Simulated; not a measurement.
**A Zn vacancy in chalcopyrite ZnSnP2, 63 atoms, charge −2**

Wanted: path and barrier of the jump (PBEsol and HSE06).

Program: an electronic-structure code, PAW, plane waves. These are calculated values, not measurements.

### Step 1. Starting point

63 atoms (15 Zn, 16 Sn, 32 P); a = 11.244 Å, b = 11.244 Å, c = 11.281 Å, α = 90.00°, β = 90.00°, γ = 90.00°. All atoms were shaken off their sites by about 0.02 Å along each axis. Defect site 1: (0.500, 0.250, 0.250).

Steps to follow: (2) PBEsol relaxation at the single k point (¼, ¼, ¼), on 1 × NVIDIA GB200 with 8 threads of Arm Neoverse-V2; (3) HSE06 single point at the single k point (¼, ¼, ¼), on 1 × NVIDIA GB200 with 8 threads of Arm Neoverse-V2; (4) PBEsol band at the single k point (¼, ¼, ¼), on 1 × NVIDIA GB200 with 8 threads of Arm Neoverse-V2; (5) HSE06 single point at the single k point (¼, ¼, ¼), on 1 × NVIDIA GB200 with 8 threads of Arm Neoverse-V2.

### Step 2. PBEsol relaxation in the fixed cell

in.yaml

```yaml
crystal:
  lattice:
    - [11.243826, -0.000237, -0.000050]
    - [-0.000237, 11.243826, -0.000050]
    - [-0.000050, -0.000050, 11.280960]
  atoms:
    - { symbol: Zn, position: [0.002261, 0.000065, 0.998854] }
    - { symbol: Zn, position: [0.004503, 0.496148, 0.002417] }
    - { symbol: Zn, position: [0.499514, 0.999627, 0.998276] }
    - { symbol: Zn, position: [0.501667, 0.499169, 0.000803] }
    - { symbol: Zn, position: [0.999724, 0.253067, 0.251320] }
    - { symbol: Zn, position: [0.003656, 0.750052, 0.248427] }
    - { symbol: Zn, position: [0.496611, 0.750247, 0.250163] }
    - { symbol: Zn, position: [0.251070, 0.000980, 0.752793] }
    - { symbol: Zn, position: [0.250903, 0.497808, 0.753532] }
    - { symbol: Zn, position: [0.749849, 0.998349, 0.751895] }
    - { symbol: Zn, position: [0.751504, 0.500409, 0.751510] }
    - { symbol: Zn, position: [0.250086, 0.247087, 0.502079] }
    - { symbol: Zn, position: [0.250685, 0.750587, 0.502851] }
    - { symbol: Zn, position: [0.750284, 0.251282, 0.501759] }
    - { symbol: Zn, position: [0.747693, 0.752752, 0.501344] }
    - { symbol: Sn, position: [0.002176, 0.002407, 0.498437] }
    - { symbol: Sn, position: [0.998845, 0.501140, 0.502602] }
    - { symbol: Sn, position: [0.500148, 0.001753, 0.500254] }
    - { symbol: Sn, position: [0.500767, 0.502304, 0.501055] }
    - { symbol: Sn, position: [0.249650, 0.000137, 0.249085] }
    - { symbol: Sn, position: [0.249522, 0.499643, 0.249570] }
    - { symbol: Sn, position: [0.748888, 0.000811, 0.249796] }
    - { symbol: Sn, position: [0.748105, 0.498388, 0.251115] }
    - { symbol: Sn, position: [0.251543, 0.247384, 0.004309] }
    - { symbol: Sn, position: [0.246154, 0.749850, 0.003343] }
    - { symbol: Sn, position: [0.749201, 0.249960, 0.999677] }
    - { symbol: Sn, position: [0.747938, 0.750059, 0.999122] }
    - { symbol: Sn, position: [0.998309, 0.248019, 0.750782] }
    - { symbol: Sn, position: [0.999895, 0.752917, 0.748829] }
    - { symbol: Sn, position: [0.500727, 0.253072, 0.747624] }
    - { symbol: Sn, position: [0.499579, 0.751902, 0.748418] }
    - { symbol: P, position: [0.108495, 0.125826, 0.121750] }
    - { symbol: P, position: [0.110698, 0.628562, 0.125310] }
    - { symbol: P, position: [0.614028, 0.123908, 0.120664] }
    - { symbol: P, position: [0.612775, 0.622863, 0.124868] }
    - { symbol: P, position: [0.138760, 0.123525, 0.625381] }
    - { symbol: P, position: [0.139055, 0.627673, 0.624301] }
    - { symbol: P, position: [0.635733, 0.126774, 0.625532] }
    - { symbol: P, position: [0.637847, 0.626140, 0.626912] }
    - { symbol: P, position: [0.388266, 0.376797, 0.126160] }
    - { symbol: P, position: [0.387955, 0.876041, 0.127821] }
    - { symbol: P, position: [0.887334, 0.376190, 0.124890] }
    - { symbol: P, position: [0.887822, 0.875254, 0.125513] }
    - { symbol: P, position: [0.376194, 0.136750, 0.373259] }
    - { symbol: P, position: [0.374803, 0.635729, 0.374039] }
    - { symbol: P, position: [0.873990, 0.136445, 0.376066] }
    - { symbol: P, position: [0.874363, 0.639538, 0.374924] }
    - { symbol: P, position: [0.126022, 0.365503, 0.373551] }
    - { symbol: P, position: [0.123239, 0.863470, 0.375284] }
    - { symbol: P, position: [0.621754, 0.360284, 0.375217] }
    - { symbol: P, position: [0.622765, 0.864581, 0.372921] }
    - { symbol: P, position: [0.371943, 0.109823, 0.874756] }
    - { symbol: P, position: [0.373837, 0.614882, 0.874035] }
    - { symbol: P, position: [0.874749, 0.114150, 0.877990] }
    - { symbol: P, position: [0.874327, 0.612220, 0.875493] }
    - { symbol: P, position: [0.361029, 0.377184, 0.625343] }
    - { symbol: P, position: [0.364940, 0.876083, 0.625712] }
    - { symbol: P, position: [0.860222, 0.373088, 0.623572] }
    - { symbol: P, position: [0.863718, 0.875552, 0.624551] }
    - { symbol: P, position: [0.124824, 0.387977, 0.875737] }
    - { symbol: P, position: [0.128225, 0.889878, 0.875491] }
    - { symbol: P, position: [0.625228, 0.390712, 0.877857] }
    - { symbol: P, position: [0.625122, 0.884727, 0.875496] }
  symmetry: { detect: false }
kpoints:
  mp_grid: { grid: [1, 1, 1], shift: [0.25, 0.25, 0.25] }
hamiltonian:
  xc: pbesol
total_charge: -2
scf:
  occupations: { method: fermi_dirac, width: 0.01 }
relax:
  f_tol: 0.03
  max_steps: 80
  escape_saddle: false
  adjacent_minimum: "off"
output:
  forces: true
  eigenvalues: true
  populations: true
  charged_corrections: { epsilon: 10 }
```

Launch:

```bash
dft run in.yaml --threads 8 --pin off --max-ram 118750MiB --runs-dir r --events-out ev --progress --plain --backend cuda --devices 0, --max-vram 170GiB
```

After this run come: HSE06 on the final geometry; Nudged elastic band for the jump; HSE06 on the same atoms.

What does the calculation give? Wanted: for each run, top filled to lowest empty.

**Answer**, as computed:

```
                   level         time  top filled to lowest empty (eV)
      PBEsol, relaxation  5.9 s (GPU)                             1.29
                   HSE06   26 s (GPU)                             2.16
HSE06, at the band's top   25 s (GPU)                             1.76
```

```
                   quantity                             value
                 relaxation  5 recorded steps, 0.82 eV gained
              largest shift                      0.32 Å (P50)
barrier forwards, backwards                     1.54, 1.54 eV
                       jump                      Zn by 3.71 Å
            band iterations                                11
    top less start by HSE06                           1.78 eV
```

**What this shows.** The relaxation lowers the energy by 0.82 eV; the largest shift is 0.32 Å (P50). The PBEsol barrier is 1.54 eV forwards and 1.54 eV back, about 59 times kT at 300 K, without charge corrections. The cell's size and k points aren't converged for it. The top is a first-order saddle. On the same two geometries HSE06 gives 1.78 eV. At the same k points, PBEsol gives a spacing 0.87 eV smaller than the 2.16 eV of HSE06. In a defect cell this spacing can involve defect levels, so it need not be the gap. Spin–orbit coupling is left out, which matters for the band edges of the heavier elements here.
